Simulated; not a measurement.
# YSb3: one candidate structure, part 3 of 3

Where does YSb3 go from the start given, Ni3Sn (D0_19) type (P6_3/mmc, No. 194)?

DFT PBE, scalar-relativistic, plane waves, PAW. Earlier steps stand in the parts before.

## Step 4: Changing settings: n_extra_bands 16

The input, input.yaml:

```yaml
crystal:
  lattice:
    - [6.5831897499, 0.0, 0.0]
    - [-3.2915948749, 5.7012095613, 0.0]
    - [0.0, 0.0, 5.8304599509]
  atoms:
    - { symbol: "Y", position: [0.3333333333, 0.6666666667, 0.25] }
    - { symbol: "Y", position: [0.6666666667, 0.3333333333, 0.75] }
    - { symbol: Sb, position: [0.8252954088, 0.6505908176, 0.25] }
    - { symbol: Sb, position: [0.1747045912, 0.8252954088, 0.75] }
    - { symbol: Sb, position: [0.3494091824, 0.1747045912, 0.25] }
    - { symbol: Sb, position: [0.1747045912, 0.3494091824, 0.75] }
    - { symbol: Sb, position: [0.8252954088, 0.1747045912, 0.25] }
    - { symbol: Sb, position: [0.6505908176, 0.8252954088, 0.75] }
basis:
  ecutwfc: 420
kpoints:
  mp_grid: { grid: [6, 6, 8] }
hamiltonian:
  xc: pbe
scf:
  occupations: { method: gaussian, width: 0.1 }
  n_extra_bands: 16
output:
  forces: true
  eigenvalues: true
  stress: true
```

Command:

```console
$ dft run input.yaml --threads 1 --pin off --max-ram 2560MiB --backend cpu --events-out ev --progress --plain --runs-dir out
```

What it wrote, shortened:

```text
Warning: RAYON_NUM_THREADS=1 ignored (pool sized by the plan → 1); use --threads N
scf.n_extra_bands = 16 over 56 filled bands (N_el = 112.0): the run solves 72 bands
[...]
Pseudopotentials: kind: paw
Pseudopotential: Y, paw, valence charge 11, recommended cutoff 420 eV (normal), Y.paw
Pseudopotential: Sb, paw, valence charge 15, recommended cutoff 420 eV (normal), Sb.paw
Functional definition: PBE
[...]
Crystal: 8 atoms, lattice volume = 218.830 Å³
[...]
  atom   5  Sb     0.00219668     0.00126825     0.00000000
  atom   6  Sb     0.00000000     0.00253650     0.00000000
  atom   7  Sb    -0.00219668     0.00126825     0.00000000
  atom   8  Sb    -0.00219668    -0.00126825     0.00000000
[...]
--- Stress (GPa, compression-positive) ---
       -0.006821      -0.000000       0.000000
        0.000000      -0.006821       0.000000
        0.000000       0.000000       0.001333
  P = ⅓ Tr σ = -0.0041 GPa (-0.041 kbar)
--- Band table (eV; the first three rows and the last of 35) ---
[...]
```

It took 34 s on 1 thread of Arm Neoverse V1, shared host; peak memory 0.69 GiB.

| run | ending | energy change | pressure (GPa) | gap (eV) | force (eV/Å) | cycles | time |
| --- | --- | --- | --- | --- | --- | --- | --- |
| step 3 | converged | 0 | 0.0 | 0.00 | 0.00 | - | 3.9 min |
| variant | converged | 0.0 meV/atom | 0.0 | 0.00 | 0.00 | 7 | 34 s |

With the changed band count the energy agrees within 0.5 meV/atom.

## Step 5: Results

The summary covers parts 1 to 3. Changes of volume or cell count from the first structure of part 1.

Formation energies count from the elements, computed with the same settings in runs not shown here.

```
                          quantity                                                                       value
                              cell  a = 6.583 Å, b = 6.583 Å, c = 5.830 Å, α = 90.00°, β = 90.00°, γ = 120.00°
                       space group                                                          P6_3/mmc (No. 194)
                            volume                                                               27.35 Å³/atom
                   gap on the mesh                                                                none (metal)
formation energy from the elements                                                              -0.406 eV/atom
```

**Reading.** The space group stayed P6_3/mmc, and from the first guess the volume went from 27.97 to 27.35 Å³/atom. With -0.41 eV/atom it lies under the elements, which doesn't yet make it stable against other compounds of them. Spin-orbit coupling is left out for Sb.
